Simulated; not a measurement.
# HfBr2F2: what a guessed cell relaxes into, part 3 of 3

Aim: relax a trial structure of HfBr2F2 and see where it ends.

DFT PBE, scalar-relativistic, plane waves, PAW.

**4. Another rough relaxation**

The end of the coarse run is made exact in the group found at a tolerance of 0.06 Å and reduced to its primitive cell.

input.yaml reads:

```yaml
crystal:
  lattice:
    - [-1.6723650298, 1.6723650298, 7.6270908448]
    - [1.6723650298, -1.6723650298, 7.6270908448]
    - [1.6723650298, 1.6723650298, -7.6270908448]
  atoms:
    - { symbol: Hf, position: [0.5, 0.5, 0.0] }
    - { symbol: Br, position: [0.107952365, 0.107952365, 0.0] }
    - { symbol: Br, position: [0.892047635, 0.892047635, 0.0] }
    - { symbol: F, position: [0.25, 0.75, 0.5] }
    - { symbol: F, position: [0.75, 0.25, 0.5] }
basis:
  ecutwfc: 420
kpoints:
  mp_grid: { grid: [8, 8, 8] }
hamiltonian:
  xc: pbe
scf:
  occupations: { method: gaussian, width: 0.1 }
  lower_state_search: "off"
output:
  forces: true
  stress: true
  eigenvalues: true
relax:
  adjacent_minimum: "off"
  f_tol: 0.04
  max_steps: 70
  cell: { stress_tol: 0.4 }
```

Started as:

```
dft run input.yaml --threads 1 --pin off --max-ram 2560MiB --backend cpu --events-out ev --progress --plain --runs-dir out
```

The log of the run, shortened:

```text
[...]
relax step   5: F+E_penalty+E_count = -22902.00490310 eV  Δ(F+E_penalty+E_count) = -5.359e-3 eV  max|allowed force component| = 1.275e-2 eV/Å  Δτ_max = 0.0000 Å  P = +0.101 GPa  Ω = 86.383 Å³  stress off target by 3.00e-1 GPa  SCF on the basis re-selected at this cell (its energy is not [...]
SCF converged after 6 iterations
Free energy (F): -22902.004903 eV
[...]
E sigma→0 (E₀):  -22901.994279 eV
[...]
    - [1.6532694231071938, 1.6532694231071938, -7.900983864824845]
  atoms:
    - { symbol: Hf, position: [0.49999999999999994, 0.49999999999999994, -2.1421864013951463e-35] }
    - { symbol: Br, position: [0.10495571753232165, 0.10495571753232165, 5.1539869019539025e-36] }
    - { symbol: Br, position: [0.8950442824676781, 0.8950442824676781, 2.385684367256112e-36] }
    - { symbol: F, position: [0.24999999999999997, 0.75, 0.5] }
    - { symbol: F, position: [0.75, 0.24999999999999997, 0.5] }
```

It took 50 s on 1 thread of Intel Xeon Platinum 8488C (Sapphire Rapids), shared host; peak memory 0.49 GiB.

**5. Final relaxation**

The end of the coarse run is made exact in the group found at a tolerance of 0.06 Å and reduced to its primitive cell.

input.yaml reads:

```yaml
crystal:
  lattice:
    - [-1.6532694231, 1.6532694231, 7.9009838648]
    - [1.6532694231, -1.6532694231, 7.9009838648]
    - [1.6532694231, 1.6532694231, -7.9009838648]
  atoms:
    - { symbol: Hf, position: [0.5, 0.5, 0.0] }
    - { symbol: Br, position: [0.1049557175, 0.1049557175, 0.0] }
    - { symbol: Br, position: [0.8950442825, 0.8950442825, 0.0] }
    - { symbol: F, position: [0.25, 0.75, 0.5] }
    - { symbol: F, position: [0.75, 0.25, 0.5] }
basis:
  ecutwfc: 420
kpoints:
  mp_grid: { grid: [16, 16, 16] }
hamiltonian:
  xc: pbe
scf:
  occupations: { method: gaussian, width: 0.1 }
output:
  forces: true
  stress: true
  eigenvalues: true
relax:
  adjacent_minimum: "off"
  f_tol: 0.01
  max_steps: 80
  cell: { stress_tol: 0.05 }
```

Started as:

```
dft run input.yaml --threads 1 --pin off --max-ram 2560MiB --backend cpu --events-out ev --progress --plain --runs-dir out
```

The log of the run:

```text
Warning: RAYON_NUM_THREADS=1 ignored (pool sized by the plan → 1); use --threads N
basis.fft_grid_basis auto: the FFT boxes are laid along the combinations [[1, 0, 1], [0, 1, 1], [0, 0, 1]] of the cell's own vectors, 3.307, 3.307 and 8.240 Å long. The dense box has 24×24×60 points. Along the cell's own vectors, as sized, it would have 60×60×60, 6.25 times as many. Of the 16 symmetry operations that the crystal satisfies within crystal.symmetry.tolerance (time reversal apart; of a slab, those that keep its plane) the dense box along the cell's own vectors carries 16, and the one as laid loses 12 of those. basis.fft_grid_basis: typed keeps the cell's own vectors: state it where this run's energies or levels are differenced outside the engine with another run's, or held beside a run that keeps those vectors.
[... 10 set-up lines as earlier in the session ...]
Crystal: 5 atoms, lattice volume = 86.383 Å³
Basis set: ecut = 420 eV, 1719 PW (Γ), FFT grids on a1+a3, a2+a3, a3, exchange–correlation on 48×48×120 points (8 copies of the dense FFT grid, shifted against one another)
Bands: 33, of which v1, the nominal top of the filled ones, is band 27 counted from 1 (26 counted from 0)
Symmetry: 16 space group operations
Space group: I4/mmm (ITA 139), of the structure as read, at distance tolerance 4.4e-5 Å
k-points: 349 of 4096
[... 10 set-up lines as earlier in the session ...]
SCF iter   1: F=—  HF=-22902.059197 eV  |F-HF|=—  |Δ(HF+E_count)|=         —  Δρ=2.23e-2  dr2=8.71e-1  ethr=1.77e-3  ⟨swp⟩=6.3  Hψ=48450  notcnv=0
preconditioner: auto → LDOS  [metal: Δε(μ)=0.001 eV  Ē_g=11.286 eV  σ=0.100 eV  W_gap=0.01  n_scr=22 (ndim 8)  ℏωp=27.1 eV  f_vac=0.042  D(μ)=4.04/eV (n_scr^D=42)  β→1.0]
SCF iter   2: F=—  HF=-22901.993758 eV  |F-HF|=—  |Δ(HF+E_count)|=   6.54e-2  Δρ=7.21e-3  dr2=3.66e-2  ethr=1.61e-3  ⟨swp⟩=2.0  Hψ=15524  notcnv=0  defer=252
SCF iter   3: F=—  HF=-22902.002073 eV  |F-HF|=—  |Δ(HF+E_count)|=   8.32e-3  Δρ=2.21e-3  dr2=1.29e-2  ethr=6.77e-5  ⟨swp⟩=2.1  Hψ=19840  notcnv=0  defer=309
SCF iter   4: F=—  HF=-22901.999832 eV  |F-HF|=—  |Δ(HF+E_count)|=   2.24e-3  Δρ=5.44e-4  dr2=8.78e-5  ethr=2.39e-5  ⟨swp⟩=2.3  Hψ=16771  notcnv=0  defer=309
SCF iter   5: F=—  HF=-22902.000043 eV  |F-HF|=—  |Δ(HF+E_count)|=   2.11e-4  Δρ=2.31e-4  dr2=1.05e-4  ethr=1.63e-7  ⟨swp⟩=2.2  Hψ=20901  notcnv=0  defer=207
SCF iter   6: F=—  HF=-22902.000038 eV  |F-HF|=—  |Δ(HF+E_count)|=   5.37e-6  Δρ=6.61e-5  dr2=2.53e-6  ethr=1.63e-7  ⟨swp⟩=2.0  Hψ=18811  notcnv=0  defer=204
SCF iter   7: F=—  HF=-22902.000037 eV  |F-HF|=—  |Δ(HF+E_count)|=   8.30e-7  Δρ=2.52e-5  dr2=2.15e-7  ethr=4.68e-9  ⟨swp⟩=2.0  Hψ=19787  notcnv=0  defer=204
SCF iter   8: F=-22902.000037 eV  HF=-22902.000037 eV  |F-HF|=8.93e-9  |Δ(HF+E_count)|=   4.57e-7  Δρ=5.15e-6  dr2=3.68e-8  ethr=1.85e-10  ⟨swp⟩=9.7  Hψ=51331  notcnv=0
SCF 1 converged in 8 iterations: F = -22902.000037 eV  dr2 = 3.68e-8
relax step   1: F+E_penalty+E_count = -22902.00003734 eV  Δ(F+E_penalty+E_count) = +0.000e0 eV  max|allowed force component| = 2.433e-2 eV/Å  Δτ_max = 0.0000 Å  P = +0.077 GPa  Ω = 86.383 Å³  (8 SCF iters, dr2 threshold 1.00e-7 eV, accepted)
Crystal: 5 atoms, lattice volume = 86.446 Å³
[... 2 set-up lines as earlier in the session ...]
iter 1 solved again at ethr=8.61e-5 eV; its pass at ethr=3.10e-3 eV (dr2=4.65e-2 eV) is discarded
SCF iter   1: F=—  HF=-22902.003161 eV  |F-HF|=—  |Δ(HF+E_count)|=         —  Δρ=4.41e-3  dr2=4.58e-2  ethr=8.61e-5  ⟨swp⟩=1.0  Hψ=44330  notcnv=0
preconditioner: auto → LDOS  [metal: Δε(μ)=0.000 eV  Ē_g=11.332 eV  σ=0.100 eV  W_gap=0.00  n_scr=22 (ndim 8)  ℏωp=27.1 eV  f_vac=0.040  D(μ)=4.49/eV (n_scr^D=42)  β→1.0]
SCF iter   2: F=—  HF=-22902.000440 eV  |F-HF|=—  |Δ(HF+E_count)|=   2.72e-3  Δρ=1.17e-3  dr2=3.31e-3  ethr=8.48e-5  ⟨swp⟩=1.0  Hψ=11517  notcnv=0
SCF iter   3: F=—  HF=-22902.000584 eV  |F-HF|=—  |Δ(HF+E_count)|=   1.44e-4  Δρ=4.87e-4  dr2=6.07e-4  ethr=6.14e-6  ⟨swp⟩=2.1  Hψ=15928  notcnv=0
SCF iter   4: F=—  HF=-22902.000595 eV  |F-HF|=—  |Δ(HF+E_count)|=   1.03e-5  Δρ=1.50e-4  dr2=3.79e-5  ethr=1.12e-6  ⟨swp⟩=2.0  Hψ=14077  notcnv=0
SCF iter   5: F=—  HF=-22902.000495 eV  |F-HF|=—  |Δ(HF+E_count)|=   9.92e-5  Δρ=6.77e-5  dr2=2.75e-6  ethr=7.02e-8  ⟨swp⟩=2.3  Hψ=18416  notcnv=0
SCF iter   6: F=-22902.000501 eV  HF=-22902.000501 eV  |F-HF|=1.74e-7  |Δ(HF+E_count)|=   5.21e-6  Δρ=1.06e-5  dr2=3.33e-8  ethr=2.23e-10  ⟨swp⟩=4.6  Hψ=56852  notcnv=0
SCF 2 converged in 6 iterations: F = -22902.000501 eV  dr2 = 3.33e-8
relax step   2: F+E_penalty+E_count = -22902.00050074 eV  Δ(F+E_penalty+E_count) = -4.634e-4 eV  max|allowed force component| = 1.433e-2 eV/Å  Δτ_max = 0.0072 Å  P = -0.142 GPa  Ω = 86.446 Å³  energy of the carried Pulay correction = -1.236e-4 eV  (6 SCF iters, dr2 threshold 1.20e-7 eV, accepted)
Crystal: 5 atoms, lattice volume = 86.257 Å³
iter 1 solved again at ethr=2.88e-5 eV; its pass at ethr=3.10e-3 eV (dr2=1.56e-2 eV) is discarded
SCF iter   1: F=—  HF=-22902.001786 eV  |F-HF|=—  |Δ(HF+E_count)|=         —  Δρ=2.33e-3  dr2=1.58e-2  ethr=2.88e-5  ⟨swp⟩=1.0  Hψ=42541  notcnv=0
preconditioner: auto → LDOS  [metal: Δε(μ)=0.000 eV  Ē_g=11.317 eV  σ=0.100 eV  W_gap=0.00  n_scr=22 (ndim 8)  ℏωp=27.1 eV  f_vac=0.040  D(μ)=4.69/eV (n_scr^D=50)  β→1.0]
SCF iter   2: F=—  HF=-22902.000965 eV  |F-HF|=—  |Δ(HF+E_count)|=   8.21e-4  Δρ=6.74e-4  dr2=8.25e-4  ethr=2.88e-5  ⟨swp⟩=1.0  Hψ=11517  notcnv=0
SCF iter   3: F=—  HF=-22902.000960 eV  |F-HF|=—  |Δ(HF+E_count)|=   5.07e-6  Δρ=2.27e-4  dr2=8.16e-5  ethr=1.53e-6  ⟨swp⟩=2.0  Hψ=17825  notcnv=0
SCF iter   4: F=—  HF=-22902.000882 eV  |F-HF|=—  |Δ(HF+E_count)|=   7.82e-5  Δρ=8.08e-5  dr2=8.35e-6  ethr=1.51e-7  ⟨swp⟩=2.0  Hψ=15665  notcnv=0
SCF iter   5: F=—  HF=-22902.000884 eV  |F-HF|=—  |Δ(HF+E_count)|=   2.50e-6  Δρ=3.96e-5  dr2=1.16e-6  ethr=1.55e-8  ⟨swp⟩=2.4  Hψ=17670  notcnv=0
SCF iter   6: F=-22902.000886 eV  HF=-22902.000886 eV  |F-HF|=2.37e-8  |Δ(HF+E_count)|=   1.41e-6  Δρ=3.96e-6  dr2=4.65e-9  ethr=1.29e-10  ⟨swp⟩=3.5  Hψ=53178  notcnv=0
SCF 3 converged in 6 iterations: F = -22902.000886 eV  dr2 = 4.65e-9
relax step   3: F+E_penalty+E_count = -22902.00088565 eV  Δ(F+E_penalty+E_count) = -3.849e-4 eV  max|allowed force component| = 2.050e-2 eV/Å  Δτ_max = 0.0012 Å  P = +0.067 GPa  Ω = 86.257 Å³  energy of the carried Pulay correction = +2.483e-4 eV  (6 SCF iters, dr2 threshold 6.96e-8 eV, accepted)
Crystal: 5 atoms, lattice volume = 86.207 Å³
iter 1 solved again at ethr=1.34e-5 eV; its pass at ethr=3.10e-3 eV (dr2=7.26e-3 eV) is discarded
SCF iter   1: F=—  HF=-22902.001451 eV  |F-HF|=—  |Δ(HF+E_count)|=         —  Δρ=1.54e-3  dr2=7.19e-3  ethr=1.34e-5  ⟨swp⟩=1.0  Hψ=42555  notcnv=0
preconditioner: auto → LDOS  [metal: Δε(μ)=0.001 eV  Ē_g=11.319 eV  σ=0.100 eV  W_gap=0.00  n_scr=22 (ndim 8)  ℏωp=27.1 eV  f_vac=0.039  D(μ)=4.66/eV (n_scr^D=50)  β→1.0]
SCF iter   2: F=—  HF=-22902.001062 eV  |F-HF|=—  |Δ(HF+E_count)|=   3.89e-4  Δρ=4.07e-4  dr2=3.04e-4  ethr=1.33e-5  ⟨swp⟩=1.0  Hψ=11517  notcnv=0
SCF iter   3: F=—  HF=-22902.001085 eV  |F-HF|=—  |Δ(HF+E_count)|=   2.26e-5  Δρ=1.57e-4  dr2=8.01e-5  ethr=5.64e-7  ⟨swp⟩=2.0  Hψ=16862  notcnv=0
SCF iter   4: F=—  HF=-22902.000987 eV  |F-HF|=—  |Δ(HF+E_count)|=   9.78e-5  Δρ=5.03e-5  dr2=7.24e-6  ethr=1.48e-7  ⟨swp⟩=2.2  Hψ=17729  notcnv=0
SCF iter   5: F=—  HF=-22902.000985 eV  |F-HF|=—  |Δ(HF+E_count)|=   1.97e-6  Δρ=2.21e-5  dr2=8.45e-7  ethr=1.34e-8  ⟨swp⟩=2.0  Hψ=14760  notcnv=0
SCF iter   6: F=-22902.000985 eV  HF=-22902.000985 eV  |F-HF|=1.75e-8  |Δ(HF+E_count)|=   2.24e-7  Δρ=3.72e-6  dr2=4.39e-9  ethr=1.21e-10  ⟨swp⟩=4.2  Hψ=50085  notcnv=0
SCF 4 converged in 6 iterations: F = -22902.000985 eV  dr2 = 4.39e-9
relax step   4: F+E_penalty+E_count = -22902.00098510 eV  Δ(F+E_penalty+E_count) = -9.944e-5 eV  max|allowed force component| = 1.589e-2 eV/Å  Δτ_max = 0.0027 Å  P = +0.069 GPa  Ω = 86.207 Å³  energy of the carried Pulay correction = +3.465e-4 eV  (6 SCF iters, dr2 threshold 6.54e-8 eV, accepted)
Crystal: 5 atoms, lattice volume = 86.306 Å³
iter 1 solved again at ethr=1.51e-5 eV; its pass at ethr=3.10e-3 eV (dr2=8.14e-3 eV) is discarded
SCF iter   1: F=—  HF=-22902.001394 eV  |F-HF|=—  |Δ(HF+E_count)|=         —  Δρ=1.61e-3  dr2=8.16e-3  ethr=1.51e-5  ⟨swp⟩=1.0  Hψ=42551  notcnv=0
preconditioner: auto → LDOS  [metal: Δε(μ)=0.001 eV  Ē_g=11.329 eV  σ=0.100 eV  W_gap=0.01  n_scr=22 (ndim 8)  ℏωp=27.1 eV  f_vac=0.040  D(μ)=4.54/eV (n_scr^D=42)  β→1.0]
SCF iter   2: F=—  HF=-22902.000967 eV  |F-HF|=—  |Δ(HF+E_count)|=   4.28e-4  Δρ=5.59e-4  dr2=9.53e-4  ethr=1.51e-5  ⟨swp⟩=1.1  Hψ=11552  notcnv=0
SCF iter   3: F=—  HF=-22902.000930 eV  |F-HF|=—  |Δ(HF+E_count)|=   3.67e-5  Δρ=1.36e-4  dr2=2.13e-5  ethr=1.77e-6  ⟨swp⟩=2.2  Hψ=15453  notcnv=0
SCF iter   4: F=—  HF=-22902.000843 eV  |F-HF|=—  |Δ(HF+E_count)|=   8.70e-5  Δρ=5.57e-5  dr2=1.41e-6  ethr=3.94e-8  ⟨swp⟩=2.1  Hψ=20926  notcnv=0
SCF iter   5: F=—  HF=-22902.000842 eV  |F-HF|=—  |Δ(HF+E_count)|=   6.77e-7  Δρ=2.95e-5  dr2=3.04e-7  ethr=2.62e-9  ⟨swp⟩=2.0  Hψ=20013  notcnv=0
SCF iter   6: F=-22902.000844 eV  HF=-22902.000843 eV  |F-HF|=2.50e-8  |Δ(HF+E_count)|=   1.07e-6  Δρ=3.99e-6  dr2=2.98e-9  ethr=4.60e-11  ⟨swp⟩=3.9  Hψ=53246  notcnv=0
SCF 5 converged in 6 iterations: F = -22902.000844 eV  dr2 = 2.98e-9
relax step   5: F+E_penalty+E_count = -22902.00084352 eV  Δ(F+E_penalty+E_count) = +1.416e-4 eV  max|allowed force component| = 6.023e-4 eV/Å  Δτ_max = 0.0019 Å  P = +0.004 GPa  Ω = 86.306 Å³  energy of the carried Pulay correction = +1.518e-4 eV  (6 SCF iters, dr2 threshold 2.48e-8 eV, accepted)
Initial wavefunctions: pseudopotential atomic-orbital guess (no wavefunctions were taken with the density)
iter 1 solved again at ethr=2.95e-7 eV; its pass at ethr=3.10e-3 eV (dr2=1.59e-4 eV) is discarded
SCF iter   1: F=—  HF=-22902.000744 eV  |F-HF|=—  |Δ(HF+E_count)|=         —  Δρ=4.17e-5  dr2=1.05e-7  ethr=2.95e-7  ⟨swp⟩=4.0  Hψ=82635  notcnv=0
eigensolver tolerance schedule: the retry pair's looser diagonalisation over-reported the residual by 1516.83 of it (diagonalisation noise at 0.17 of the residual, at the tolerance the schedule requests for it); recorded, not acted on — ethr = c·dr2/N_el stays at c = 1.0e-1
preconditioner: auto → LDOS  [metal: Δε(μ)=0.001 eV  Ē_g=11.322 eV  σ=0.100 eV  W_gap=0.01  n_scr=22 (ndim 8)  ℏωp=27.1 eV  f_vac=0.040  D(μ)=4.62/eV (n_scr^D=42)  β→1.0]
SCF iter   2: F=—  HF=-22902.000660 eV  |F-HF|=—  |Δ(HF+E_count)|=   8.38e-5  Δρ=3.70e-6  dr2=3.79e-8  ethr=1.94e-10  ⟨swp⟩=3.1  Hψ=27411  notcnv=0
SCF iter   3: F=—  HF=-22902.000660 eV  |F-HF|=—  |Δ(HF+E_count)|=   2.99e-9  Δρ=1.81e-6  dr2=1.04e-8  ethr=7.02e-11  ⟨swp⟩=2.0  Hψ=15393  notcnv=0
SCF iter   4: F=—  HF=-22902.000660 eV  |F-HF|=—  |Δ(HF+E_count)|=  4.91e-10  Δρ=6.31e-7  dr2=9.38e-10  ethr=1.93e-11  ⟨swp⟩=2.6  Hψ=17914  notcnv=0
SCF iter   5: F=—  HF=-22902.000660 eV  |F-HF|=—  |Δ(HF+E_count)|=  5.82e-11  Δρ=2.14e-7  dr2=1.46e-10  ethr=1.74e-12  ⟨swp⟩=2.0  Hψ=15901  notcnv=0
SCF iter   6: F=-22902.000660 eV  HF=-22902.000660 eV  |F-HF|=7.28e-12  |Δ(HF+E_count)|=  1.82e-11  Δρ=6.18e-8  dr2=9.10e-12  ethr=1.00e-12  ⟨swp⟩=6.0  Hψ=48498  notcnv=0
SCF 6 converged in 6 iterations: F = -22902.000660 eV  dr2 = 9.10e-12
relax step   6: F+E_penalty+E_count = -22902.00066049 eV  Δ(F+E_penalty+E_count) = +1.830e-4 eV  max|allowed force component| = 6.180e-4 eV/Å  Δτ_max = 0.0000 Å  P = +0.000 GPa  Ω = 86.306 Å³  stress off target by 1.73e-3 GPa  SCF on the basis re-selected at this cell (its energy is not comparable with the rows above)  (6 SCF iters)
basis re-selected at this cell: Δ(F+E_penalty+E_count) = +1.830e-4 eV, ΔP = -0.004 GPa vs the last step (what re-selecting the basis moved, of the pressure what is left beyond the Pulay correction that the steps carried, after the strain that the cell walked since its last selection, with what the two solves' SCF thresholds leave and, on support functions, any second-order correction that the steps lacked; it is no measure of the basis error at this ecutwfc). This SCF's stress stands 1.73e-3 GPa from its target on what of the cell is left free (relax.cell.stress_tol is 5.00e-2 GPa) and its largest allowed force component is 6.18e-4 eV/Å (relax.f_tol is 1.00e-2 eV/Å): within both
SCF converged after 6 iterations
Free energy (F): -22902.000660 eV
Harris-Foulkes:  -22902.000660 eV  (|F-HF|=7.28e-12)
Internal energy: -22901.977572 eV  (E = F + TS)
E sigma→0 (E₀):  -22901.989116 eV
Entropy (-TS):   -0.023088 eV (-4.618 meV/atom)
Fermi energy:    9.171846 eV
--- Per-component energies (eV) ---
  E_band       = -224.201814
  E_kinetic    = 1091.312392
  E_local      = -8673.982591  (includes V_loc(G=0)·N_el)
  E_nonlocal   = -956.689124
  E_hartree    = 3855.072022
  E_xc         = -983.286708
  E_vxc        = -671.466164  (∫ρ·V_xc dr)
  E_paw        = -11817.590288  (= ΣΔE_a)
  E_vpaw       = 1276.475455  (= ΣTr[D̂ρ^β])
  E_aug_tail   = 0.004026  (compensation charges beyond the density's cutoff)
  E_ewald      = -5416.817301
  E_smearing   = -0.023088  (= −TS)
  E_closure    = -0.000000  (closes the sum)
  Σ components = -22902.000660   (vs F -22902.000660, Δ=0.00e0)
--- Forces (eV/Å), atoms counted from 1 ---
  atom   1  Hf     0.00000000    -0.00000000     0.00000000
  atom   2  Br    -0.00000000    -0.00000000     0.00061796
  atom   3  Br     0.00000000    -0.00000000    -0.00061796
  atom   4  F      0.00000000    -0.00000000     0.00000000
  atom   5  F      0.00000000    -0.00000000     0.00000000
  max |Σ_I F_I| component: 1.04e-17 eV/Å
--- Stress (GPa, compression-positive) ---
       -0.000786       0.000000      -0.000000
        0.000000      -0.000786       0.000000
       -0.000000       0.000000       0.001732
  P = ⅓ Tr σ = 0.0001 GPa (0.001 kbar)
--- Band table (eV; the first three rows and the last of 349) ---
  k-point 0: bands = ["-54.0298", "-22.8477", "-22.4528", "-22.4528", "-11.8938", "-10.3127", "-7.7700", "-7.1484", "-4.0379", "-4.0258", "-4.0258", "-4.0097", "-3.9992", "-3.9301", "-3.9301", "2.7603", "4.8759", "5.8277", "5.8277", "6.5340", "6.5340", "6.8462", "6.8462", "7.2393", "8.1357", "8.4928", "9.1936", "9.1936", "9.7504", "11.9041", "12.1475", "12.9871", "12.9871"]
  k-point 1: bands = ["-54.0290", "-22.8446", "-22.4643", "-22.4623", "-11.8637", "-10.3421", "-7.7122", "-7.1215", "-4.0377", "-4.0263", "-4.0262", "-4.0104", "-3.9983", "-3.9303", "-3.9302", "2.8441", "4.8693", "5.7176", "5.8082", "6.0807", "6.1316", "6.8461", "6.8814", "7.7408", "8.1206", "8.4537", "9.0265", "9.2068", "9.9322", "12.0857", "12.1847", "12.5788", "12.9623"]
  k-point 2: bands = ["-54.0266", "-22.8359", "-22.4959", "-22.4893", "-11.7766", "-10.4245", "-7.5519", "-7.0410", "-4.0375", "-4.0277", "-4.0272", "-4.0118", "-3.9958", "-3.9308", "-3.9305", "3.0747", "4.8849", "5.3114", "5.3559", "5.4580", "5.6772", "6.8306", "7.0814", "8.0419", "8.3612", "8.5426", "8.5900", "9.2457", "10.0688", "12.0250", "12.0733", "12.8219", "12.8961"]
  k-point 348: bands = ["-54.0298", "-22.8477", "-22.4528", "-22.4528", "-11.8914", "-10.3127", "-7.8494", "-7.0549", "-4.0370", "-4.0258", "-4.0258", "-4.0097", "-3.9992", "-3.9301", "-3.9301", "2.3668", "6.0531", "6.0531", "6.1071", "6.1071", "6.2709", "7.0642", "7.0642", "7.0710", "7.2657", "8.0965", "9.1884", "9.1884", "9.7731", "12.1475", "12.4110", "12.9536", "12.9536"]
--- Relaxed structure (5 steps of the walk, 5 accepted, 1 SCFs on fresh bases) ---
  F+E_penalty+E_count = -22902.00066049 eV   max|allowed force component| = 6.180e-4 eV/Å   (the final SCF, on the basis selected at the relaxed cell)
  cell:  # Å, volume = 86.3061 Å³
    - [-1.6564408813164988, 1.6564408813164988, 7.863745137098727]
    - [1.6564408813164988, -1.6564408813164988, 7.863745137098727]
    - [1.6564408813164988, 1.6564408813164988, -7.863745137098727]
  atoms:
    - { symbol: Hf, position: [0.49999999999999994, 0.49999999999999994, 1.7317960811145924e-35] }
    - { symbol: Br, position: [0.10538668444821626, 0.10538668444821626, 1.1955465962740942e-35] }
    - { symbol: Br, position: [0.8946133155517836, 0.8946133155517836, 1.0849216465030498e-35] }
    - { symbol: F, position: [0.25, 0.7499999999999999, 0.49999999999999994] }
    - { symbol: F, position: [0.7499999999999999, 0.25, 0.49999999999999994] }
```

Wall time 4.9 min (1 thread of Intel Xeon Platinum 8488C (Sapphire Rapids), shared host); peak memory 0.99 GiB.

Step by step:

| step | E - E(step 1) (eV/cell) | largest force component (eV/Å) | pressure (GPa) | volume (Å³) |
| --- | --- | --- | --- | --- |
| 1 | 0.0000 | 0.0243 | 0.08 | 86.38 |
| 2 | -0.0005 | 0.0143 | -0.14 | 86.45 |
| 3 | -0.0008 | 0.0205 | 0.07 | 86.26 |
| 4 | -0.0009 | 0.0159 | 0.07 | 86.21 |
| 5 | -0.0008 | 0.0006 | 0.00 | 86.31 |
| 6 | -0.0006 | 0.0006 | 0.00 | 86.31 |

Step 1 is the start. Step 6 repeats the geometry before it on a plane-wave basis chosen anew for that cell, so its energy need not be comparable with the rows above.

Lengths and angles in the start's conventional setting:

|  | before | after | change |
| --- | --- | --- | --- |
| a (Å) | 3.307 | 3.313 | +0.2 % |
| b (Å) | 3.307 | 3.313 | +0.2 % |
| c (Å) | 15.802 | 15.727 | -0.5 % |
| volume (Å³/atom) | 17.28 | 17.26 | -0.1 % |
| shortest distance (Å) | 2.338 | 2.343 | +0.2 % |
| space group (0.01 Å) | I4/mmm | I4/mmm | same |

The run keeps the 16 symmetry operations of the start, so it could not have lowered the symmetry.

**6. Summary of results**

This closing draws on all 3 parts. Changes of volume or cell count from the first structure of part 1.

```
                                                              quantity                                                                       value
                                symmetry at the end (tolerance 0.05 Å)                                                space group I4/mmm (No. 139)
                                                     conventional cell  a = 3.313 Å, b = 3.313 Å, c = 15.727 Å, α = 90.00°, β = 90.00°, γ = 90.00°
                                                                volume                                                               17.26 Å³/atom
energy over the elements (uncorrected; H, N, O, F and Cl as molecules)                                                               -0.62 eV/atom
                                                       gap on the mesh                                                                none (metal)
```

In words: The symmetry goes from space group Fmmm (No. 69) to space group I4/mmm (No. 139), and the volume per atom shrinks by 16.4 % from the first guess. It lies below the elements, which doesn't yet make it stable: competing phases were not computed in this session. No finished test with a distortion of lower symmetry is shown, so the end may be a saddle point. The runs treat Hf without spin-orbit coupling.
